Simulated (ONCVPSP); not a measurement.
# F: generating and testing an ONCV potential

Task: generate the file, and judge it by its errors in other configurations, its logarithmic derivatives, its ghosts and its cutoff.

The numbers are computed with ONCVPSP 4.0.1.1 (patched build) (PBE, scalar-relativistic, spin-unpolarised reference atom).

## Step 1: Starting point

Typed settings, in words:

| Quantity | Value |
| --- | --- |
| element | fluorine (F, Z = 9) |
| type | optimised norm-conserving Vanderbilt (ONCV) |
| frozen core | [He] |
| valence charge | 7 |
| reference configuration | 2s2 2p5 |
| partial waves | 2s: rc 0.60 bohr, ncon 3, nbas 7, qcut 9.1 1/bohr, local; 2p: rc 1.45 bohr, ncon 3, nbas 8, qcut 8.5 1/bohr, 3 projectors, debl 3.3 Ha; d scattering state at 0.08 Ha: rc 1.45 bohr, ncon 5, nbas 9, qcut 6.1 1/bohr, 3 projectors, debl 3.3 Ha |
| local potential | the s channel |
| core correction | Teter function, fcfact 3.25, rcfact 1.4 |

## Step 2: The generation run

The input, F.dat:

```
# ATOM AND REFERENCE CONFIGURATION
# atsym  z   nc   nv     iexc    psfile
  F 9.00    1    2        4      upf
#
#   n    l    f
    1    0    2.00
    2    0    2.00
    2    1    5.00
#
# PSEUDOPOTENTIAL AND OPTIMIZATION
# lmax
    2
#
#   l,   rc,      ep,       ncon, nbas, qcut
    0    0.60    0.00    3    7    9.10
    1    1.45    0.00    3    8    8.50
    2    1.45    0.08    5    9    6.10
#
# LOCAL POTENTIAL
# lloc, lpopt,  rc(5),   dvloc0
    0    5    0.60    0.00
#
# VANDERBILT-KLEINMAN-BYLANDER PROJECTORs
# l, nproj, debl
    0    0    2.00
    1    3    3.30
    2    3    3.30
#
# MODEL CORE CHARGE
# icmod, fcfact, rcfact
    3    3.25    1.40
#
# LOG DERIVATIVE ANALYSIS
# epsh1, epsh2, depsh
   -3.00    5.00    0.02
#
# OUTPUT GRID
# rlmax, drl
    6.00    0.01
#
# TEST CONFIGURATIONS
# ncnf
    4
# nvcnf
#   n    l    f
    2
    2    0    2.00
    2    1    4.00
#
    2
    2    0    2.00
    2    1    3.00
#
    2
    2    0    2.00
    2    1    2.00
#
    2
    2    0    2.00
    2    1    4.50
#
```

Started as:

```
oncvpsp.x < F.dat > F.out
```

The output, F.out (without the consistency checks and plot data):

```text
ONCVPSP  (Optimized Norm-Conservinng Vanderbilt PSeudopotential)
scalar-relativistic version 4.0.1.1, modified

#   n    l    f        energy (Ha)
    1    0    2.00    -2.4378532E+01
    2    0    2.00    -1.0987895E+00
    2    1    5.00    -4.0834358E-01

Reference configufation results
  iterations    20
  all-electron total energy (Ha)   -9.97443626D+01

Begin loop to  construct optimized pseudo wave functions
and semi-local pseudopoentials for all angular momenta

Calculating optimized projector #   1

 for l=   0

    Fraction of norm inside rc  0.175054
    Optimizing pswf for qcut=   9.10 a_B^-1,  ecut=  41.39 Ha
    Residual kinetic energy error=  5.40D-03 Ha

    Energy error per electron        Cutoff
         Ha          eV             Ha
         0.01000     0.27211       37.01
         0.00100     0.02721       98.59
         0.00010     0.00272      343.37
         0.00001     0.00027      534.83

   Wellstate for l =  1  n =  4
     eigenvalue =   2.8917
     asymptotic potential =   3.3917
     half-point radius =  2.8227

   Wellstate for l =  1  n =  6
     eigenvalue =   6.1917
     asymptotic potential =   6.6917
     half-point radius =  3.3195

Calculating optimized projector #   1

 for l=   1

    Fraction of norm inside rc  0.767936
    Optimizing pswf for qcut=   8.50 a_B^-1,  ecut=  36.16 Ha
    Residual kinetic energy error=  1.15D-05 Ha

    Energy error per electron        Cutoff
         Ha          eV             Ha
         0.01000     0.27211       22.54
         0.00100     0.02721       28.05
         0.00010     0.00272       32.18
         0.00001     0.00027       38.22

Calculating optimized projector #   2

 for l=   1

    Fraction of norm inside rc  0.144698
    Optimizing pswf for qcut=   8.50 a_B^-1,  ecut=  36.16 Ha
    Residual kinetic energy error=  1.15D-04 Ha

    Energy error per electron        Cutoff
         Ha          eV             Ha
         0.01000     0.27211       25.09
         0.00100     0.02721       31.17
         0.00010     0.00272       37.20
         0.00001     0.00027      130.00

Calculating optimized projector #   3

 for l=   1

    Fraction of norm inside rc  0.091955
    Optimizing pswf for qcut=   8.50 a_B^-1,  ecut=  36.16 Ha
    Residual kinetic energy error=  6.84D-04 Ha

    Energy error per electron        Cutoff
         Ha          eV             Ha
         0.01000     0.27211       28.78
         0.00100     0.02721       35.12
         0.00010     0.00272       54.12
         0.00001     0.00027      122.84

   Wellstate for l =  2  n =  3
     eigenvalue =   0.0800
     asymptotic potential =   0.5800
     half-point radius = 26.0278

   Wellstate for l =  2  n =  5
     eigenvalue =   3.3800
     asymptotic potential =   3.8800
     half-point radius =  3.5597

   Wellstate for l =  2  n =  6
     eigenvalue =   6.6800
     asymptotic potential =   7.1800
     half-point radius =  3.1002

Calculating optimized projector #   1

 for l=   2

    Fraction of norm inside rc  0.000058
    Optimizing pswf for qcut=   6.11 a_B^-1,  ecut=  18.67 Ha
    Residual kinetic energy error=  8.56D-08 Ha

    Energy error per electron        Cutoff
         Ha          eV             Ha
         0.01000     0.27211        0.09
         0.00100     0.02721        0.33
         0.00010     0.00272        0.86
         0.00001     0.00027        3.93

Calculating optimized projector #   2

 for l=   2

    Fraction of norm inside rc  0.147775
    Optimizing pswf for qcut=   6.11 a_B^-1,  ecut=  18.67 Ha
    Residual kinetic energy error=  3.55D-03 Ha

    Energy error per electron        Cutoff
         Ha          eV             Ha
         0.01000     0.27211       15.14
         0.00100     0.02721       22.80
         0.00010     0.00272       47.51
         0.00001     0.00027      119.59

Calculating optimized projector #   3

 for l=   2

    Fraction of norm inside rc  0.094267
    Optimizing pswf for qcut=   6.11 a_B^-1,  ecut=  18.67 Ha
    Residual kinetic energy error=  2.38D-02 Ha

    Energy error per electron        Cutoff
         Ha          eV             Ha
         0.01000     0.27211       22.37
         0.00100     0.02721       30.02
         0.00010     0.00272       60.09
         0.00001     0.00027      191.29

Construct Vanderbilt / Kleinmman-Bylander projectors

B matrix Hermiticity error, ll=   1
   1   2   -1.5584E-04
   1   3   -1.1210E-04
   2   3   -1.4426E-04

  Orthonormal projector coefficients -1.0356E+01 -3.1930E+00 -1.2296E+00

B matrix Hermiticity error, ll=   2
   1   2   -1.3124E-06
   1   3    1.8687E-06
   2   3    1.0811E-04

  Orthonormal projector coefficients -1.3353E+03 -2.9879E+00 -2.7983E+00

Model core correction analysis
  based on d2Exc/dn_idn_j

d2excae - all-electron derivatives

   -5.476619D-02   -4.676711D-02
   -4.676877D-02   -4.516663D-02

d2excps - pseudofunction derivatives with no core correction

   -5.281258D-02   -4.850943D-02
   -4.851020D-02   -4.548821D-02

rms 2nd derivative error    1.580211E-03

rmatch, rhocmatch    0.3458   13.7386

Teter function model core charge with specified parameters

d2excps - pseudofunction derivatives with core correction

   -5.185106D-02   -4.804761D-02
   -4.804825D-02   -4.530268D-02

rms 2nd derivative error    1.717064E-03

Pseudoatom total energy  -23.632170

Diagnostic tests using Vanderbilt-Kleinman-Bylander pseudopotentials
  1 or more projectors used as specified by nproj input data

   l    rcore       rmatch      e in        delta e   norm test  slope test

   0   0.6031116   0.6214234  -1.0987895   0.0000187   1.0000233   0.9999276

   1   1.4531180   1.4972378  -0.4083436  -0.0000419   1.0000151   0.9999627
   1   1.4531180   1.4972378   2.8916564  -0.0001429   1.0001500   1.0001500
   1   1.4531180   1.4972378   6.1916564  -0.0000052   1.0002834   1.0002834

   2   1.4531180   1.4972378   0.0800000   0.0000301   1.0000447   1.0000447
   2   1.4531180   1.4972378   3.3800000   0.0000622   1.0001129   1.0001129
   2   1.4531180   1.4972378   6.6800000   0.0000612   1.0002199   1.0002199

 Testing for bound ghosts
   n   l    E NL Schr. Eq   E Basis Diag.   E Cutoff

   2   1       -0.408385       -0.405506    187.02

       2                    -1231.635610    260.60  WARNING - GHOST(-)

 Testing for highly-localized positive-energy ghosts
       l    <radius>/rc     E Basis Diag.   E Cutoff

       2        0.937823       83.177647    260.60  WARNING - GHOST(+)

Test configuration 0

   n   l     f        eae           eps        diff
   1   0  2.0000  -24.37853201
   2   0  2.0000   -1.09878951   -1.09877084    1.87D-05
   2   1  5.0000   -0.40834358   -0.40838543   -4.19D-05

    Total energies and differences
      AE_ref= -9.97443626D+01  AE_tst= -9.97443626D+01  dif=  0.00D+00
      PS_ref= -2.36321697D+01  PS_tst= -2.36321697D+01  dif=  7.11D-15
      PSP excitation error= -7.11D-15

Test configuration 1

   n   l     f        eae           eps        diff
   1   0  2.0000  -25.14104769
   2   0  2.0000   -1.74146106   -1.74118258    2.78D-04
   2   1  4.0000   -1.04032161   -1.03461859    5.70D-03

    Total energies and differences
      AE_ref= -9.97443626D+01  AE_tst= -9.90317940D+01  dif=  7.13D-01
      PS_ref= -2.36321697D+01  PS_tst= -2.29216387D+01  dif=  7.11D-01
      PSP excitation error=  2.04D-03

Test configuration 2

   n   l     f        eae           eps        diff
   1   0  2.0000  -26.10145694
   2   0  2.0000   -2.49865894   -2.49237384    6.29D-03
   2   1  3.0000   -1.80083139   -1.77678466    2.40D-02

    Total energies and differences
      AE_ref= -9.97443626D+01  AE_tst= -9.76211871D+01  dif=  2.12D+00
      PS_ref= -2.36321697D+01  PS_tst= -2.15244824D+01  dif=  2.11D+00
      PSP excitation error=  1.55D-02

Test configuration 3

   n   l     f        eae           eps        diff
   1   0  2.0000  -27.24451375
   2   0  2.0000   -3.35182559   -3.32909495    2.27D-02
   2   1  2.0000   -2.67390524   -2.61145203    6.25D-02

    Total energies and differences
      AE_ref= -9.97443626D+01  AE_tst= -9.53928083D+01  dif=  4.35D+00
      PS_ref= -2.36321697D+01  PS_tst= -1.93372812D+01  dif=  4.29D+00
      PSP excitation error=  5.67D-02

Test configuration 4

   n   l     f        eae           eps        diff
   1   0  2.0000  -24.73357002
   2   0  2.0000   -1.40406893   -1.40435793   -2.89D-04
   2   1  4.5000   -0.70677430   -0.70506455    1.71D-03

    Total energies and differences
      AE_ref= -9.97443626D+01  AE_tst= -9.94671589D+01  dif=  2.77D-01
      PS_ref= -2.36321697D+01  PS_tst= -2.33552876D+01  dif=  2.77D-01
      PSP excitation error=  3.22D-04
```

It took 5.9 s on 1 thread of Neoverse-N1, shared host.

Partial waves on a coarse radial grid (AE all-electron, PS pseudo):

```tsv
r (bohr)	2p AE	2p PS
0.072	0.0809	0.0256
0.145	0.2431	0.1006
0.217	0.4127	0.2141
0.290	0.5650	0.3556
0.362	0.6861	0.5058
0.435	0.7788	0.6531
0.507	0.8426	0.7804
0.580	0.8826	0.8810
0.652	0.9020	0.9473
0.725	0.9056	0.9806
0.798	0.8968	0.9837
0.870	0.8790	0.9629
0.942	0.8547	0.9259
1.015	0.8254	0.8790
1.088	0.7930	0.8288
1.160	0.7592	0.7800
1.232	0.7246	0.7343
1.305	0.6891	0.6923
1.378	0.6540	0.6544
1.450	0.6200	0.6200
1.522	0.5868	0.5868
1.595	0.5544	0.5543
1.668	0.5231	0.5231
1.740	0.4936	0.4935
1.812	0.4654	0.4653
1.885	0.4381	0.4381
```

Densities times 4π (e/bohr³); a dash where the program caps the true core:

```tsv
r (bohr)	pseudo valence	true core	model core
0.072	3.077	–	41.62
0.217	8.072	–	23.35
0.362	14.21	10.51	6.807
0.507	17.1	0.9786	0.8215
0.652	15.2	0.09567	0.01651
0.798	10.89	0.009452	0.000932
0.942	6.961	0.0009932	2.244e-05
1.088	4.209	0.0001035	3.684e-05
1.232	2.566	1.131e-05	7.612e-07
1.378	1.595	1.187e-06	1.856e-06
1.522	1.021	1.63e-07	0
1.668	0.655	0	0
1.812	0.4266	0	0
```

## Step 3: Transferability, from the output's test configurations

The tests as a table, with energies relative to 2s2 2p5.

```csv
valence configuration,charge,ΔE all-electron (eV),error AE − PS (meV)
2s2 2p4,+1,19.390,+56
2s2 2p3,+2,57.775,+422
2s2 2p2,+3,118.413,+1543
2s2 2p4.5,+0.5,7.543,+8.8
```

## Step 4: Does it scatter like the atom?

Taken from the files of the generation run. The phase is arctan(r·R′/R) of the radial function R, unwrapped, with energies in Ha. A pole is an energy at which the radial function vanishes at the test radius. The pseudo phase is shifted by a multiple of π to meet the all-electron one at the reference energy. Levels narrower than the energy grid can be missing from the poles. The last column is the largest difference on the grid between −0.5 and +0.5 Ha.

```tsv
channel	radius (bohr)	reference (Ha)	poles AE	poles PS	window around the reference with phases within 0.05 rad (Ha)	largest difference near zero (rad)
s	0.61	-1.10	none	none	the whole range	0.002
p	1.47	-0.41	0.27	0.27	the whole range	0.000
d	1.47	0.08	none	none	the whole range	0.000
```

Phases (rad) along the scan:

```tsv
E (Ha)	s AE	s PS	d AE	d PS
-2.98	0.001	-0.004	1.257	1.257
-2.54	-0.093	-0.096	1.233	1.233
-2.10	-0.189	-0.190	1.204	1.204
-1.66	-0.283	-0.284	1.168	1.168
-1.22	-0.376	-0.375	1.121	1.121
-0.78	-0.464	-0.464	1.058	1.058
-0.34	-0.548	-0.548	0.969	0.969
0.10	-0.626	-0.627	0.836	0.836
0.54	-0.699	-0.701	0.623	0.623
0.98	-0.766	-0.770	0.274	0.275
1.42	-0.827	-0.833	-0.217	-0.217
1.86	-0.884	-0.890	-0.682	-0.682
2.30	-0.935	-0.943	-0.993	-0.993
2.74	-0.982	-0.991	-1.185	-1.185
3.18	-1.024	-1.036	-1.309	-1.309
3.62	-1.063	-1.076	-1.396	-1.396
4.06	-1.099	-1.113	-1.461	-1.461
4.50	-1.132	-1.148	-1.515	-1.515
4.94	-1.162	-1.179	-1.561	-1.561
```

## Step 5: Plane-wave cutoff and ghosts

Read off the output, the cutoffs (Ha) at which the residual kinetic energy of the hardest occupied pseudo-wave falls to 1 and 0.1 mHa per electron: 99 Ha and 343 Ha.

The program's own ghost test: GHOST(-) flagged for d at -33514.5 eV; GHOST(+) flagged for d at 2263.4 eV.

Cutoff (Ha) at which the first wave of each channel reaches a given error (Ha per electron):

```tsv
error	s	p	d
1.0e-02	37.0	22.5	0.1
3.2e-03	46.4	25.4	0.2
1.0e-03	98.6	28.0	0.3
3.2e-04	267.6	30.2	0.5
1.0e-04	343.4	32.2	0.9
3.2e-05	389.9	34.3	1.8
1.0e-05	534.8	38.2	3.9
```

## Step 6: What came out

| quantity | value |
| --- | --- |
| cutoffs for 1 and 0.1 mHa per electron, occupied waves | 99 Ha and 343 Ha |
| bound ghosts | d at -33514.51 eV |
| GHOST(+) flags | d at 2263 eV |
| largest test error (AE − PS) | +1543 meV, for 2s2 2p2 |
| largest phase difference near zero energy, channels read | 0.002 rad |
| rms error of d²Exc/dn², without and with the model core | 1.58 and 1.72 mHa |

**Reading.** It has a bound ghost (d), a state that the atom doesn't have, and that rules the file out. By total energies transferability is poor: the largest error is 1543 meV on 118.4 eV, for 2s2 2p2. That test lies far up in energy; among those under 40 eV, nearer to bonding, the largest error is 56 meV. It counts as very hard, with 99 Ha needed at the looser tolerance. The tighter tolerance needs 343 Ha, and converged work needs a cutoff nearer that. At the looser tolerance the 2s wave is the slowest; 2p needs 28 Ha. Near zero energy the phases of the channels with partial waves agree within 0.002 rad. The program also flags highly localised states, GHOST(+) (d).
